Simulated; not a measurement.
# SiHg4Se4: what a guessed cell relaxes into, part 2 of 3

Aim: relax a trial structure of SiHg4Se4 and see where it ends.

DFT PBE, scalar-relativistic, plane waves, PAW.

## Step 4: Relaxation on the finer mesh

The end of the coarse run is made exact in the group found at a tolerance of 0.06 Å and reduced to its primitive cell.

input.yaml reads:

```yaml
crystal:
  lattice:
    - [7.1583941923, 0.0, 0.0]
    - [-3.5791970961, 6.1993512208, 0.0]
    - [0.0, 0.0, 10.2675953662]
  atoms:
    - { symbol: Si, position: [0.0, 0.0, 0.5] }
    - { symbol: Hg, position: [0.5383196992, 0.4616803008, 0.5] }
    - { symbol: Hg, position: [0.5383196992, 0.0766393984, 0.5] }
    - { symbol: Hg, position: [0.9233606016, 0.4616803008, 0.5] }
    - { symbol: Hg, position: [0.3333333333, 0.6666666667, 0.0] }
    - { symbol: Se, position: [0.3333333333, 0.6666666667, 0.5] }
    - { symbol: Se, position: [0.3333333333, 0.6666666667, 0.7552107661] }
    - { symbol: Se, position: [0.3333333333, 0.6666666667, 0.2447892339] }
    - { symbol: Se, position: [0.0, 0.0, 0.0] }
basis:
  ecutwfc: 420
kpoints:
  mp_grid: { grid: [6, 6, 4] }
hamiltonian:
  xc: pbe
scf:
  occupations: { method: gaussian, width: 0.1 }
output:
  forces: true
  stress: true
  eigenvalues: true
  write_density: true
  write_potential: true
  elf: true
  volumetric_format: npy
relax:
  adjacent_minimum: "off"
  f_tol: 0.01
  max_steps: 80
  cell: { stress_tol: 0.05 }
```

Launch:

```
$ dft run input.yaml --threads 1 --pin off --max-ram 2560MiB --backend cpu --events-out ev --progress --plain --runs-dir out
```

What it wrote:

```text
Warning: RAYON_NUM_THREADS=1 ignored (pool sized by the plan → 1); use --threads N
Engine: dft, x86_64-unknown-linux-gnu
Pseudopotentials: kind: paw
Pseudopotential: Si, paw, valence charge 4, recommended cutoff 420 eV (normal), Si.paw
Pseudopotential: Hg, paw, valence charge 20, recommended cutoff 420 eV (normal), Hg.paw
Pseudopotential: Se, paw, valence charge 16, recommended cutoff 420 eV (normal), Se.paw
Functional definition: PBE
  parameter kappa = 0.804
  parameter beta = 0.06672455060314922
  exchange = pbe_x(kappa = kappa, mu = beta*pi^2/3)
  correlation = pbe_c(beta = beta)
Crystal: 9 atoms, lattice volume = 455.649 Å³
Basis set: ecut = 420 eV, 8849 PW (Γ), exchange–correlation on 96×96×144 points (8 copies of the dense FFT grid, shifted against one another)
Bands: 89, of which v1, the nominal top of the filled ones, is band 74 counted from 1 (73 counted from 0)
Symmetry: 12 space group operations
Space group: P-6m2 (ITA 187), of the structure as read, at distance tolerance 7.7e-5 Å
k-points: 21 of 144 (time reversal used)
Non-local potential: Si, projectors of the file, l = 0: 2, l = 1: 2, l = 2: 2
Non-local potential: Hg, projectors of the file, l = 0: 3, l = 1: 2, l = 2: 2, l = 3: 1
Non-local potential: Se, projectors of the file, l = 0: 2, l = 1: 2, l = 2: 3, l = 3: 1
PAW form: soft (Blöchl's): semilocal exchange-correlation on the pseudo side does not see the compensation charge
PAW one-centre angular grid: Si, 110 points (default); XC on 64 Gauss nodes
PAW one-centre angular grid: Hg, 590 points (default); XC on 64 Gauss nodes
PAW one-centre angular grid: Se, 590 points (default); XC on 64 Gauss nodes
Initial density: superposition of atomic densities (neutral atoms: chi_scale 0, normalization atom), corrected by the library's trained network
Initial wavefunctions: pseudopotential atomic-orbital guess
Functional: x = pbe(κ = 0.804, μ = 0.2195149727645171), c = pbe(β = 0.06672455060314922)
SCF iter   1: F=—  HF=-77758.160240 eV  |F-HF|=—  |Δ(HF+E_count)|=         —  Δρ=1.99e-2  dr2=1.22e1  ethr=1.77e-3  ⟨swp⟩=6.6  Hψ=7356  notcnv=0  defer=20
preconditioner: auto → LDOS  [metal: Δε(μ)=0.017 eV  Ē_g=9.043 eV  σ=0.100 eV  W_gap=0.10  n_scr=96 (ndim 8)  ℏωp=15.2 eV  f_vac=0.395  D(μ)=11.63/eV (n_scr^D=96)  β→1.0]
SCF iter   2: F=—  HF=-77759.134511 eV  |F-HF|=—  |Δ(HF+E_count)|=   9.74e-1  Δρ=4.88e-2  dr2=7.07e1  ethr=1.77e-3  ⟨swp⟩=2.8  Hψ=2621  notcnv=0  defer=168  recentre
SCF iter   3: F=—  HF=-77757.616879 eV  |F-HF|=—  |Δ(HF+E_count)|=    1.52e0  Δρ=1.14e-2  dr2=3.90e0  ethr=1.77e-3  ⟨swp⟩=2.5  Hψ=2215  notcnv=0  defer=121
SCF iter   4: F=—  HF=-77757.462063 eV  |F-HF|=—  |Δ(HF+E_count)|=   1.55e-1  Δρ=3.55e-3  dr2=3.58e-1  ethr=1.77e-3  ⟨swp⟩=1.0  Hψ=1981  notcnv=0  defer=62
SCF iter   5: F=—  HF=-77757.453051 eV  |F-HF|=—  |Δ(HF+E_count)|=   9.01e-3  Δρ=3.23e-3  dr2=3.38e-1  ethr=2.42e-4  ⟨swp⟩=1.0  Hψ=1889  notcnv=0  defer=131
SCF iter   6: F=—  HF=-77757.436754 eV  |F-HF|=—  |Δ(HF+E_count)|=   1.63e-2  Δρ=1.68e-3  dr2=3.73e-2  ethr=2.28e-4  ⟨swp⟩=1.0  Hψ=1722  notcnv=0  defer=131
SCF iter   7: F=—  HF=-77757.458899 eV  |F-HF|=—  |Δ(HF+E_count)|=   2.21e-2  Δρ=6.56e-3  dr2=1.32e0  ethr=2.52e-5  ⟨swp⟩=2.0  Hψ=2170  notcnv=0  defer=133  recentre
SCF iter   8: F=—  HF=-77757.433825 eV  |F-HF|=—  |Δ(HF+E_count)|=   2.51e-2  Δρ=5.94e-4  dr2=7.75e-3  ethr=2.52e-5  ⟨swp⟩=1.8  Hψ=1829  notcnv=0  defer=135
SCF iter   9: F=—  HF=-77757.433840 eV  |F-HF|=—  |Δ(HF+E_count)|=   1.53e-5  Δρ=4.38e-4  dr2=5.27e-3  ethr=5.23e-6  ⟨swp⟩=1.1  Hψ=2107  notcnv=0  defer=140
SCF iter  10: F=—  HF=-77757.433706 eV  |F-HF|=—  |Δ(HF+E_count)|=   1.34e-4  Δρ=2.79e-4  dr2=2.44e-3  ethr=3.56e-6  ⟨swp⟩=1.0  Hψ=1727  notcnv=0  defer=140
SCF iter  11: F=—  HF=-77757.433650 eV  |F-HF|=—  |Δ(HF+E_count)|=   5.67e-5  Δρ=9.37e-5  dr2=2.90e-4  ethr=1.65e-6  ⟨swp⟩=1.0  Hψ=1727  notcnv=0  defer=140
SCF iter  12: F=—  HF=-77757.433639 eV  |F-HF|=—  |Δ(HF+E_count)|=   1.08e-5  Δρ=3.36e-5  dr2=3.89e-5  ethr=1.96e-7  ⟨swp⟩=1.0  Hψ=1727  notcnv=0  defer=140
SCF iter  13: F=—  HF=-77757.434001 eV  |F-HF|=—  |Δ(HF+E_count)|=   3.62e-4  Δρ=8.29e-6  dr2=1.77e-6  ethr=2.63e-8  ⟨swp⟩=1.0  Hψ=1727  notcnv=0  defer=140
SCF iter  14: F=—  HF=-77757.434001 eV  |F-HF|=—  |Δ(HF+E_count)|=   7.64e-9  Δρ=7.65e-6  dr2=1.79e-6  ethr=1.20e-9  ⟨swp⟩=1.0  Hψ=1727  notcnv=0  defer=140
SCF iter  15: F=-77757.434001 eV  HF=-77757.434001 eV  |F-HF|=1.16e-8  |Δ(HF+E_count)|=   5.02e-8  Δρ=9.19e-7  dr2=1.47e-8  ethr=6.76e-11  ⟨swp⟩=14.9  Hψ=13677  notcnv=0
SCF 1 converged in 15 iterations: F = -77757.434001 eV  dr2 = 1.47e-8
relax step   1: F+E_penalty+E_count = -77757.43400075 eV  Δ(F+E_penalty+E_count) = +0.000e0 eV  max|allowed force component| = 8.300e-2 eV/Å  Δτ_max = 0.0000 Å  P = -0.066 GPa  Ω = 455.649 Å³  (15 SCF iters, dr2 threshold 1.00e-7 eV, accepted)
[... 15 lines left out ...]
relax step   2: F+E_penalty+E_count = -77757.43775420 eV  Δ(F+E_penalty+E_count) = -3.753e-3 eV  max|allowed force component| = 6.247e-3 eV/Å  Δτ_max = 0.0120 Å  P = +0.017 GPa  Ω = 453.806 Å³  energy of the carried Pulay correction = +1.698e-4 eV  (8 SCF iters, dr2 threshold 4.31e-7 eV, accepted)
[... 13 lines left out ...]
relax step   3: F+E_penalty+E_count = -77757.43826588 eV  Δ(F+E_penalty+E_count) = -5.117e-4 eV  max|allowed force component| = 1.836e-2 eV/Å  Δτ_max = 0.0008 Å  P = +0.030 GPa  Ω = 453.896 Å³  energy of the carried Pulay correction = +1.615e-4 eV  (8 SCF iters, dr2 threshold 1.62e-8 eV, accepted)
[... 12 lines left out ...]
relax step   4: F+E_penalty+E_count = -77757.43821752 eV  Δ(F+E_penalty+E_count) = +4.836e-5 eV  max|allowed force component| = 3.778e-2 eV/Å  Δτ_max = 0.0028 Å  P = +0.007 GPa  Ω = 454.849 Å³  energy of the carried Pulay correction = +7.361e-5 eV  (8 SCF iters, dr2 threshold 2.11e-8 eV, accepted)
[... 10 lines left out ...]
relax step   5: F+E_penalty+E_count = -77757.43832354 eV  Δ(F+E_penalty+E_count) = -1.060e-4 eV  max|allowed force component| = 9.117e-4 eV/Å  Δτ_max = 0.0017 Å  P = +0.002 GPa  Ω = 454.877 Å³  energy of the carried Pulay correction = +7.106e-5 eV  (6 SCF iters, dr2 threshold 8.92e-8 eV, accepted)
[... 14 lines left out ...]
relax step   6: F+E_penalty+E_count = -77757.43825706 eV  Δ(F+E_penalty+E_count) = +6.648e-5 eV  max|allowed force component| = 8.711e-4 eV/Å  Δτ_max = 0.0000 Å  P = +0.002 GPa  Ω = 454.877 Å³  stress off target by 3.65e-3 GPa  SCF on the basis re-selected at this cell (its energy is not comparable with the rows above)  (9 SCF iters)
basis re-selected at this cell: Δ(F+E_penalty+E_count) = +6.648e-5 eV, ΔP = -0.000 GPa vs the last step (what re-selecting the basis moved, of the pressure what is left beyond the Pulay correction that the steps carried, after the strain that the cell walked since its last selection, with what the two solves' SCF thresholds leave and, on support functions, any second-order correction that the steps lacked; it is no measure of the basis error at this ecutwfc). This SCF's stress stands 3.65e-3 GPa from its target on what of the cell is left free (relax.cell.stress_tol is 5.00e-2 GPa) and its largest allowed force component is 8.71e-4 eV/Å (relax.f_tol is 1.00e-2 eV/Å): within both
WARN: The output density's exchange-correlation potential varies sharply where the density is thin. Do not read a vacuum level from v_tot or v_xc, or from such a field of the output density. On a cell that repeats whose density bears no net charge and no dipole along the vacuum's axis use v_es (v_loc + v_h of the components); under efield.dipole_correction with no amplitude use v_es + v_field, which holds any external_charges[].barrier, or the levels of the report's work_function block, which leave it out; under a non-zero efield.amplitude the vacuum is tilted and has no level; on a cell that repeats and bears such a dipole with no correction it is tilted too, and efield.dipole_correction with no amplitude gives each side of its ramp a level where efield: is served; in a cell that repeats whose density bears a net charge (total_charge, or a fill off its count) it is curved and has none; of a slab under crystal.periodic whose density bears no net charge use v_es, which has a level on each side, short of where the two are joined; of another it falls or rises all the way out and has none; of a slab beside external_charges read slab_vacuum_level instead, which it has where they leave it neutral. The grid or the basis barely resolves most such structure, and the values can differ between equally converged runs; as a rule a tighter scf.convergence.dr2_threshold does not remove it. Where the density itself ripples (under the LDA too) a higher basis.ecutwfc lessens it. The files hold the spikes' plane waves up to the density's cutoff. Files: v_tot_of_output_density and the like, and their columns of v_z.tsv (output.write_potential); v_xc_of_output_density and the like, and their columns of v_comp_z.tsv (output.write_potential_components). Measured: with its Gaussian average of σ = 0.25 Å subtracted twice, the exchange-correlation potential is over 0.1 eV at 1169 of the grid points where the equally averaged density (valence and model cores) is under 1e-3 e/Å³, and 1.16 eV at the most among them, at an averaged density of 2.0e-4 e/Å³. The input density's (outcome.potential() and, of a run that writes arrays, v_tot and v_xc) is over 0.1 eV, so measured, at 1169 points of its own thin density, 1.15 eV at the most. See output.write_potential in the manual, Limitations
SCF converged after 9 iterations
Free energy (F): -77757.438257 eV
Harris-Foulkes:  -77757.438257 eV  (|F-HF|=4.37e-11)
Internal energy: -77757.315882 eV  (E = F + TS)
E sigma→0 (E₀):  -77757.377069 eV
Entropy (-TS):   -0.122375 eV (-13.597 meV/atom)
Fermi energy:    2.147664 eV
--- Per-component energies (eV) ---
  E_band       = -4447.071745
  E_kinetic    = 2913.846815
  E_local      = -35689.991123  (includes V_loc(G=0)·N_el)
  E_nonlocal   = -2063.835244
  E_hartree    = 16381.420210
  E_xc         = -1341.847033
  E_vxc        = -1471.790008  (∫ρ·V_xc dr)
  E_paw        = -47937.462685  (= ΣΔE_a)
  E_vpaw       = -898.143626  (= ΣTr[D̂ρ^β])
  E_aug_tail   = 0.001349  (compensation charges beyond the density's cutoff)
  E_ewald      = -10019.448171
  E_smearing   = -0.122375  (= −TS)
  E_closure    = -0.000000  (closes the sum)
  Σ components = -77757.438257   (vs F -77757.438257, Δ=0.00e0)
--- Forces (eV/Å), atoms counted from 1 ---
  atom   1  Si     0.00000000    -0.00000000    -0.00000000
  atom   2  Hg    -0.00075440     0.00043555    -0.00000000
  atom   3  Hg    -0.00000000    -0.00087110    -0.00000000
  atom   4  Hg     0.00075440     0.00043555    -0.00000000
  atom   5  Hg    -0.00000000    -0.00000000    -0.00000000
  atom   6  Se     0.00000000     0.00000000    -0.00000000
  atom   7  Se     0.00000000    -0.00000000    -0.00057626
  atom   8  Se    -0.00000000     0.00000000     0.00057626
  atom   9  Se     0.00000000     0.00000000     0.00000000
  max |Σ_I F_I| component: 2.34e-16 eV/Å
--- Stress (GPa, compression-positive) ---
        0.001501      -0.000000      -0.000000
        0.000000       0.001501      -0.000000
       -0.000000       0.000000       0.003650
  P = ⅓ Tr σ = 0.0022 GPa (0.022 kbar)
--- Band table (eV; the first three rows and the last of 21) ---
  k-point 0: bands = ["-112.9132", "-112.9093", "-112.9093", "-111.9987", "-61.5137", "-61.4396", "-61.4396", "-61.3304", "-61.3304", "-61.3039", "-61.3030", "-61.2945", "-61.2945", "-60.6113", "-60.3739", "-60.3739", "-46.9685", "-46.9508", "-46.9508", "-46.9164", "-46.9164", "-44.7559", "-44.7554", "-44.6785", "-44.6785", "-44.6785", "-44.6785", "-44.4677", "-44.4677", "-44.4677", "-44.4677", "-44.3105", "-44.3080", "-44.3080", "-44.3004", "-44.3004", "-12.6909", "-9.7375", "-9.4740", "-8.5913", "-5.9995", "-5.9995", "-5.9112", "-5.5109", "-5.5057", "-4.9213", "-4.9213", "-4.8905", "-4.8905", "-4.3893", "-4.3815", "-4.3815", "-4.3671", "-4.3671", "-4.3112", "-4.2134", "-4.0228", "-4.0228", "-3.9164", "-3.6130", "-3.6130", "-2.6146", "-2.5512", "-2.2947", "-2.2947", "-1.0938", "0.5487", "0.5487", "1.4494", "1.4494", "1.5482", "1.5482", "1.7525", "2.1149", "2.1149", "2.3723", "3.5808", "3.5808", "3.9094", "4.8202", "5.0464", "5.9884", "6.9544", "6.9544", "7.0797", "7.0797", "7.0806", "8.3887", "8.3887"]
[... 3 lines left out ...]
--- Relaxed structure (5 steps of the walk, 5 accepted, 1 SCFs on fresh bases) ---
  F+E_penalty+E_count = -77757.43825706 eV   max|allowed force component| = 8.711e-4 eV/Å   (the final SCF, on the basis selected at the relaxed cell)
  cell:  # Å, volume = 454.8772 Å³
    - [7.177691338413453, -2.8945492869301353e-11, -5.774025247711328e-19]
    - [-3.5888456691816595, 6.216063039604052, 2.8870126238355045e-19]
    - [-8.281934926363778e-19, 8.565994223130155e-34, 10.195158409411029]
  atoms:
    - { symbol: Si, position: [2.4080949686761324e-20, -2.3064763236088124e-17, 0.5000000000000001] }
    - { symbol: Hg, position: [0.538491981413449, 0.46150801858655116, 0.5000000000000001] }
    - { symbol: Hg, position: [0.5384919814134489, 0.07698396282689772, 0.5000000000000001] }
    - { symbol: Hg, position: [0.9230160371731023, 0.4615080185865512, 0.5000000000000001] }
    - { symbol: Hg, position: [0.3333333333333333, 0.6666666666666666, -1.877236548693972e-20] }
    - { symbol: Se, position: [0.3333333333333333, 0.6666666666666666, 0.5000000000000001] }
    - { symbol: Se, position: [0.3333333333333333, 0.6666666666666666, 0.7539761383642585] }
    - { symbol: Se, position: [0.3333333333333333, 0.6666666666666666, 0.2460238616357418] }
    - { symbol: Se, position: [2.4080949686751682e-20, -2.306476323608813e-17, -1.8772365486939655e-20] }
```

Run time: 5 min. Hardware: 1 thread of Intel Xeon 6975P-C (Granite Rapids), shared host; peak memory 0.99 GiB.

Step by step:

```
step  E - E(step 1) (eV/cell)  largest force component (eV/Å)  pressure (GPa)  volume (Å³)
   1                   0.0000                          0.0830           -0.07       455.65
   2                  -0.0038                          0.0062            0.02       453.81
   3                  -0.0043                          0.0184            0.03       453.90
   4                  -0.0042                          0.0378            0.01       454.85
   5                  -0.0043                          0.0009            0.00       454.88
   6                  -0.0043                          0.0009            0.00       454.88
```

Step 1 is the start. Step 6 repeats the geometry before it on a plane-wave basis chosen anew for that cell, so its energy need not be comparable with the rows above.

|  | before | after | change |
| --- | --- | --- | --- |
| a (Å) | 7.158 | 7.178 | +0.3 % |
| b (Å) | 7.158 | 7.178 | +0.3 % |
| c (Å) | 10.268 | 10.195 | -0.7 % |
| volume (Å³/atom) | 50.63 | 50.54 | -0.2 % |
| shortest distance (Å) | 2.513 | 2.508 | -0.2 % |
| space group (0.01 Å) | P-6m2 | P-6m2 | same |

Forces and stress were held to the start's 12 operations: a distortion of lower symmetry was not tested.

Density in a lattice plane of the grid's cell (edges 7.18 and 7.18 Å, at 0.500 of the third edge), which holds Si and Hg and Se.

Values in e/Å³, 12 rows by 12 columns:
```
 0.35  0.25  0.07  0.06  0.22  0.69  0.68  0.21  0.06  0.07  0.25  0.35
 0.19  0.07  0.04  0.10  0.35  0.62  0.36  0.10  0.04  0.07  0.19  0.27
 0.08  0.06  0.10  0.44  2.96  2.95  0.44  0.10  0.06  0.08  0.10  0.10
 0.22  0.22  0.35  2.96 41.34  2.96  0.35  0.22  0.22  0.13  0.09  0.13
 2.72  0.69  0.62  2.95  2.96  0.62  0.68  2.72  1.31  0.24  0.24  1.32
 8.39  0.68  0.36  0.44  0.35  0.68  8.39 12.67  2.07  0.32  2.07 12.66
 2.72  0.21  0.10  0.10  0.22  2.72 12.67  6.53  0.52  0.52  6.53 12.66
 0.23  0.06  0.04  0.06  0.22  1.31  2.07  0.52  0.26  0.53  2.07  1.32
 0.08  0.07  0.07  0.08  0.13  0.24  0.32  0.52  0.53  0.32  0.24  0.13
 0.19  0.25  0.19  0.10  0.09  0.24  2.07  6.53  2.07  0.24  0.09  0.10
 0.35  0.35  0.27  0.10  0.13  1.32 12.66 12.66  1.32  0.13  0.10  0.27
 0.04  0.35  0.19  0.08  0.22  2.72  8.39  2.72  0.23  0.08  0.19  0.35
```
Columns run along the first of these edges and rows up along the second, over one cell in 12 and 12 even steps from the bottom left corner. Atoms in the plane (fractional): Si at (0.00, 1.00), Hg at (0.54, 0.46), Hg at (0.54, 0.08), Hg at (0.92, 0.46), Se at (0.33, 0.67).

ELF in the same plane.

Ten even steps from '0' (0.06) to '9' (0.91):
```
789962012233332211269977
998610012222222100379998
985100124555431000379999
631001468888741000257887
110014787778741001124542
121247852368731121112211
222368731487422222212222
432378756884233432222234
542378888742355542222455
542357775324566542224566
532234432245676432235686
422111112345654322235555
221000012344443222234443
110000012233222222223322
123332112222222222222221
678875321222234432222123
999997422223455542222368
988998421234676542223799
778997312345675432126998
978995112345554321159987
```
Columns run along the first of these edges and rows up along the second, over one cell in 24 and 20 even steps from the bottom left corner. Atoms in the plane (fractional): Si at (0.00, 1.00), Hg at (0.54, 0.46), Hg at (0.54, 0.08), Hg at (0.92, 0.46), Se at (0.33, 0.67).

Both are smooth fields of the valence electrons: close to the nuclei they are not physical.

Maxima of ELF outside the ion cores: 0.92 beside Si, off the lines to its neighbours, 0.9 Å from Si; 0.85 beside Se, off the lines to its neighbours, 0.9 Å from Se; 0.81 in the shell around Se, 0.9 Å from Se.

(Continued in part 3 of 3.)
